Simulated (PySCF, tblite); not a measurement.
# C₆H₈N₂S: a rotation path, then NMR shifts on frames, part 2 of 2

tblite 0.8.0 and PySCF 2.14.0. Atoms count from 0. The steps go on from the part before.

### Step 5. Nuclear shieldings: image 5, PBE0/pcSseg-1

Job settings and geometry (Å):

```
{"job": {"kind": "nmr", "xc": "PBE0", "basis": "pcSseg-1", "pop": false}, "charge": 0, "multiplicity": 1}
C      3.157700     0.541600    -0.488400
S      2.085400    -0.415400    -1.611500
C      0.561600    -0.298100    -0.692400
C      0.433600    -0.911800     0.548400
C     -0.765400    -0.788100     1.219800
C     -1.811400    -0.070300     0.630500
N     -3.044300     0.022800     1.223800
C     -1.565200     0.487600    -0.630500
N     -0.417600     0.377500    -1.262200
H      2.773200     1.554100    -0.408700
H      3.197300     0.067600     0.487500
H      4.144100     0.551000    -0.939300
H      1.252100    -1.474100     0.970500
H     -0.905600    -1.248200     2.188200
H     -3.666400     0.735900     0.882300
H     -3.101700    -0.170200     2.209700
H     -2.334300     1.050200    -1.144300
```

Method: GIAO PBE0/pcSseg-1 NMR shielding, non-relativistic, gas phase.

What it wrote:

```text
coarse grid: 15224 points
cycle   1  E = -740.4452914022  dE =  1.580e+00  |g| = 4.036e-01  |ddm| = 4.109e+00
cycle   2  E = -740.4459713404  dE = -6.799e-04  |g| = 4.429e-01  |ddm| = 1.106e+00
cycle   3  E = -740.4874216244  dE = -4.145e-02  |g| = 1.006e-01  |ddm| = 5.462e-01
cycle   4  E = -740.4892240517  dE = -1.802e-03  |g| = 4.107e-02  |ddm| = 1.109e-01
cycle   5  E = -740.4895697216  dE = -3.457e-04  |g| = 1.463e-02  |ddm| = 6.082e-02
cycle   6  E = -740.4896284422  dE = -5.872e-05  |g| = 3.276e-03  |ddm| = 2.207e-02
cycle   7  E = -740.4896308305  dE = -2.388e-06  |g| = 1.090e-03  |ddm| = 4.564e-03
final grid: 143960 points
cycle   8  E = -740.5409538571  dE = -3.824e-05  |g| = 1.010e-02  |ddm| = 4.358e-02
cycle   9  E = -740.5409426527  dE =  1.120e-05  |g| = 1.222e-02  |ddm| = 2.389e-02
cycle  10  E = -740.5409783350  dE = -3.568e-05  |g| = 1.426e-03  |ddm| = 1.388e-02
cycle  11  E = -740.5409788044  dE = -4.694e-07  |g| = 4.274e-04  |ddm| = 1.806e-03
cycle  12  E = -740.5409788505  dE = -4.610e-08  |g| = 1.259e-04  |ddm| = 6.506e-04
cycle  13  E = -740.5409788545  dE = -4.041e-09  |g| = 3.452e-05  |ddm| = 1.823e-04
cycle  14  E = -740.5409788548  dE = -2.860e-10  |g| = 1.162e-05  |ddm| = 5.269e-05
converged SCF energy = -740.5409788548

GIAO shielding tensors (ppm)
atom      isotropic    diamagn.    paramagn.     s11        s22        s33       span
  0 C      159.827     250.302     -90.475    137.048    157.876    184.557     47.509
  1 S      481.022    1055.829    -574.808    309.209    405.848    728.007    418.798
  2 C       32.657     255.773    -223.116    -50.484     27.370    121.086    171.570
  3 C       51.249     257.074    -205.825    -57.615     49.062    162.300    219.916
  4 C       62.280     253.424    -191.144    -27.451     49.313    164.977    192.427
  5 C       40.879     259.348    -218.470    -50.830     14.016    159.450    210.280
  6 N      197.509     315.314    -117.805    167.384    172.183    252.960     85.576
  7 C       48.561     249.657    -201.097    -36.108     49.088    132.702    168.810
  8 N     -100.641     331.154    -431.795   -402.582   -170.677    271.337    673.920
  9 H       29.139      30.258      -1.119     24.371     27.828     35.216     10.845
 10 H       29.417      30.839      -1.421     24.239     28.604     35.410     11.172
 11 H       29.687      28.060       1.627     25.080     26.218     37.762     12.683
 12 H       24.159      32.823      -8.664     20.367     22.234     29.875      9.509
 13 H       24.805      32.565      -7.761     21.207     24.507     28.699      7.492
 14 H       28.225      30.469      -2.244     21.436     26.714     36.525     15.089
 15 H       28.393      30.730      -2.336     21.488     27.410     36.281     14.792
 16 H       23.611      31.322      -7.711     19.243     23.757     27.834      8.591
```

It took 31 s on 1 thread of Intel Xeon at 2.80GHz, shared host; peak memory 0.91 GiB.

In short: δ C2 154.3, C5 146.0, C7 138.4, C3 135.7, H16 8.11, H12 7.56 ppm.

### Step 6. Shielding tensors: image 6, PBE0/pcSseg-1

Job settings and geometry (Å):

```
{"job": {"kind": "nmr", "xc": "PBE0", "basis": "pcSseg-1", "pop": false}, "charge": 0, "multiplicity": 1}
C      3.220900     0.383300    -0.429900
S      2.016600    -0.118600    -1.704700
C      0.524300    -0.128300    -0.745500
C      0.476100    -0.677700     0.532200
C     -0.717900    -0.634700     1.219900
C     -1.843700    -0.070100     0.613000
N     -3.067800    -0.066900     1.237400
C     -1.680100     0.417800    -0.688600
N     -0.535800     0.394700    -1.336200
H      2.928300     1.347500    -0.025000
H      3.283100    -0.361600     0.356300
H      4.178800     0.463800    -0.931900
H      1.345200    -1.134800     0.977000
H     -0.790100    -1.041800     2.218900
H     -3.762000     0.565700     0.876100
H     -3.068900    -0.180900     2.237700
H     -2.514000     0.854600    -1.223400
```

Method: GIAO PBE0/pcSseg-1 NMR shielding, non-relativistic, gas phase.

What it wrote:

```text
coarse grid: 15224 points
cycle   1  E = -740.4456320386  dE =  1.588e+00  |g| = 4.076e-01  |ddm| = 4.111e+00
cycle   2  E = -740.4457046338  dE = -7.260e-05  |g| = 4.491e-01  |ddm| = 1.080e+00
cycle   3  E = -740.4881035556  dE = -4.240e-02  |g| = 9.967e-02  |ddm| = 5.372e-01
cycle   4  E = -740.4898634275  dE = -1.760e-03  |g| = 4.047e-02  |ddm| = 1.082e-01
cycle   5  E = -740.4901937900  dE = -3.304e-04  |g| = 1.466e-02  |ddm| = 6.067e-02
cycle   6  E = -740.4902534389  dE = -5.965e-05  |g| = 3.269e-03  |ddm| = 2.220e-02
cycle   7  E = -740.4902558613  dE = -2.422e-06  |g| = 1.029e-03  |ddm| = 4.328e-03
final grid: 143960 points
cycle   8  E = -740.5414235990  dE = -3.639e-05  |g| = 1.025e-02  |ddm| = 4.241e-02
cycle   9  E = -740.5414114903  dE =  1.211e-05  |g| = 1.248e-02  |ddm| = 2.420e-02
cycle  10  E = -740.5414489849  dE = -3.749e-05  |g| = 1.209e-03  |ddm| = 1.408e-02
cycle  11  E = -740.5414492982  dE = -3.132e-07  |g| = 4.391e-04  |ddm| = 1.549e-03
cycle  12  E = -740.5414493457  dE = -4.750e-08  |g| = 1.266e-04  |ddm| = 6.586e-04
cycle  13  E = -740.5414493498  dE = -4.169e-09  |g| = 3.417e-05  |ddm| = 1.902e-04
cycle  14  E = -740.5414493501  dE = -2.728e-10  |g| = 1.235e-05  |ddm| = 4.936e-05
converged SCF energy = -740.5414493501

GIAO shielding tensors (ppm)
atom      isotropic    diamagn.    paramagn.     s11        s22        s33       span
  0 C      162.841     251.416     -88.575    142.091    161.603    184.829     42.738
  1 S      483.785    1055.576    -571.791    324.561    415.457    711.337    386.776
  2 C       31.093     256.130    -225.036    -49.777     23.490    119.567    169.344
  3 C       57.423     257.965    -200.542    -51.473     51.108    172.632    224.105
  4 C       62.273     253.281    -191.008    -28.511     50.162    165.169    193.680
  5 C       42.412     259.394    -216.982    -47.514     16.012    158.739    206.252
  6 N      198.601     315.179    -116.578    169.834    171.438    254.530     84.696
  7 C       49.089     249.395    -200.306    -35.597     49.344    133.519    169.117
  8 N      -92.349     331.099    -423.448   -390.783   -162.712    276.449    667.231
  9 H       29.292      30.682      -1.390     24.773     27.522     35.581     10.808
 10 H       29.157      31.147      -1.990     24.064     28.000     35.406     11.342
 11 H       29.639      28.008       1.631     24.752     26.619     37.545     12.793
 12 H       24.465      33.951      -9.486     20.460     22.069     30.865     10.405
 13 H       24.818      32.837      -8.018     21.236     24.442     28.777      7.541
 14 H       28.331      30.264      -1.933     21.537     26.804     36.652     15.115
 15 H       28.496      30.829      -2.333     21.557     27.600     36.330     14.773
 16 H       23.662      30.990      -7.327     19.299     23.895     27.793      8.494
```

It took 33 s on 1 thread of Intel Xeon at 2.80GHz, shared host; peak memory 0.91 GiB.

Key values: δ C2 155.8, C5 144.5, C7 137.8, C3 129.5, H16 8.05, H12 7.25 ppm.

### Step 7. Shielding tensors: image 8, PBE0/pcSseg-1

Job settings and geometry (Å):

```
{"job": {"kind": "nmr", "xc": "PBE0", "basis": "pcSseg-1", "pop": false}, "charge": 0, "multiplicity": 1}
C      3.318200     0.072000    -0.496000
S      1.962700     0.541500    -1.617100
C      0.513400     0.251600    -0.653700
C      0.513500    -0.175600     0.671500
C     -0.703500    -0.347000     1.301400
C     -1.888800    -0.093000     0.607700
N     -3.124200    -0.318000     1.175200
C     -1.760600     0.327500    -0.720400
N     -0.604800     0.493600    -1.322200
H      3.328700     0.720800     0.374600
H      3.222500    -0.971100    -0.209800
H      4.229800     0.212600    -1.067700
H      1.427300    -0.369100     1.208300
H     -0.742100    -0.676200     2.330800
H     -3.903900     0.146500     0.739100
H     -3.158300    -0.343400     2.181600
H     -2.636800     0.539200    -1.320100
```

With the program's defaults for keys left out, this is: GIAO PBE0/pcSseg-1 NMR shielding, non-relativistic, gas phase.

What it wrote:

```text
coarse grid: 15224 points
cycle   1  E = -740.4476641051  dE =  1.590e+00  |g| = 4.118e-01  |ddm| = 4.128e+00
cycle   2  E = -740.4462410654  dE =  1.423e-03  |g| = 4.593e-01  |ddm| = 1.050e+00
cycle   3  E = -740.4904080538  dE = -4.417e-02  |g| = 9.908e-02  |ddm| = 5.262e-01
cycle   4  E = -740.4921426638  dE = -1.735e-03  |g| = 4.056e-02  |ddm| = 1.074e-01
cycle   5  E = -740.4924710157  dE = -3.284e-04  |g| = 1.506e-02  |ddm| = 6.053e-02
cycle   6  E = -740.4925349533  dE = -6.394e-05  |g| = 3.250e-03  |ddm| = 2.246e-02
cycle   7  E = -740.4925373646  dE = -2.411e-06  |g| = 9.930e-04  |ddm| = 3.993e-03
final grid: 143960 points
cycle   8  E = -740.5440764779  dE = -4.472e-05  |g| = 1.028e-02  |ddm| = 4.905e-02
cycle   9  E = -740.5440641175  dE =  1.236e-05  |g| = 1.256e-02  |ddm| = 2.312e-02
cycle  10  E = -740.5441021940  dE = -3.808e-05  |g| = 1.048e-03  |ddm| = 1.361e-02
cycle  11  E = -740.5441024186  dE = -2.245e-07  |g| = 4.373e-04  |ddm| = 1.367e-03
cycle  12  E = -740.5441024616  dE = -4.305e-08  |g| = 1.458e-04  |ddm| = 6.487e-04
cycle  13  E = -740.5441024673  dE = -5.696e-09  |g| = 3.762e-05  |ddm| = 2.233e-04
cycle  14  E = -740.5441024677  dE = -3.283e-10  |g| = 1.304e-05  |ddm| = 4.817e-05
converged SCF energy = -740.5441024677

GIAO shielding tensors (ppm)
atom      isotropic    diamagn.    paramagn.     s11        s22        s33       span
  0 C      167.854     252.533     -84.678    156.615    164.295    182.653     26.037
  1 S      473.549    1055.618    -582.069    311.191    416.616    692.840    381.650
  2 C       29.672     256.260    -226.588    -49.125     18.619    119.523    168.648
  3 C       66.428     257.363    -190.935    -42.883     62.812    179.355    222.238
  4 C       61.776     252.860    -191.084    -29.805     49.359    165.774    195.579
  5 C       43.819     259.477    -215.657    -46.741     19.797    158.402    205.144
  6 N      200.565     314.866    -114.301    171.041    174.259    256.394     85.353
  7 C       47.574     249.144    -201.570    -40.089     49.069    133.742    173.831
  8 N      -80.597     331.254    -411.850   -371.292   -152.810    282.312    653.603
  9 H       29.376      31.101      -1.725     25.026     26.879     36.223     11.198
 10 H       29.410      31.215      -1.805     25.134     26.912     36.183     11.050
 11 H       29.524      27.706       1.818     24.435     26.768     37.370     12.935
 12 H       25.050      35.150     -10.100     20.520     23.010     31.619     11.099
 13 H       24.779      32.828      -8.048     21.077     24.365     28.896      7.819
 14 H       28.445      29.976      -1.531     21.525     26.986     36.823     15.297
 15 H       28.622      30.647      -2.025     21.660     27.739     36.469     14.809
 16 H       23.604      30.810      -7.206     19.223     23.784     27.805      8.582
```

Wall time 32 s (1 thread of Intel Xeon at 2.80GHz, shared host); peak memory 0.91 GiB.

This run: δ C2 157.3, C5 143.1, C7 139.4, C4 125.1, H16 8.11, H13 6.94 ppm.

### Step 8. Side by side: NMR shifts

Shifts (ppm) of some atoms, chosen among heavy atoms and hydrogens apart, with basis size and wall time:

| frame | C3 | C0 | H12 | H9 | S1 | N8 | N6 | functions | time |
| --- | --- | --- | --- | --- | --- | --- | --- | --- | --- |
| image 0 | 125.9 | 19.6 | 7.17 | 2.71 | 31 | 338.8 | 66.7 | 200 | 33 s |
| image 2 | 132.0 | 22.1 | 7.41 | 3.40 | 22 | 354.4 | 69.1 | 200 | 31 s |
| image 5 | 135.7 | 27.1 | 7.56 | 2.58 | 23 | 368.4 | 70.2 | 200 | 31 s |
| image 6 | 129.5 | 24.1 | 7.25 | 2.42 | 20 | 360.1 | 69.1 | 200 | 33 s |
| image 8 | 120.5 | 19.1 | 6.67 | 2.34 | 30 | 348.3 | 67.2 | 200 | 32 s |

### Step 9. Summary of results

This closing draws on all 2 parts.

| quantity | value |
| --- | --- |
| barrier | 0.225 eV (5.2 kcal/mol) at image 5 |
| end to end (GFN2-xTB) | 0.172 eV |
| ¹³C shifts against TMS (PBE0/pcSseg-1, image 0) | 155.1, 143.3, 139.1, 125.9, 125.1, 19.6 ppm |
| ¹H shifts against TMS (PBE0/pcSseg-1, image 0) | 8.12, 7.17, 6.91, 3.24, 3.08, 2.72, 2.71, 1.94 ppm |
| ³³S shifts against CS2 (PBE0/pcSseg-1, image 0) | 31 ppm |
| ¹⁵N shifts against NH3 (PBE0/pcSseg-1, image 0) | 338.8, 66.7 ppm |
| range of the shift of N8 | 338.8 to 368.4 ppm |

In words: Along the band the dihedral turns by 183°, and the top (dihedral 114°) lies 5.2 kcal/mol above the start (GFN2-xTB, rough), so at room temperature this motion is fast. The top was not checked by a frequency run. Shifts at one fixed geometry are not the observed spectrum, which averages over the motion. In the first frame run (image 0): The largest span, 640 ppm, is at N8, where the paramagnetic term is -404 ppm. NICS(1)zz of -23 ppm above the planar ring from C2 marks a diatropic (aromatic) ring current. In ppm, N8 moves most: its shift spreads over 29.6 ppm, from 338.8 (image 0) to 368.4 (image 5).
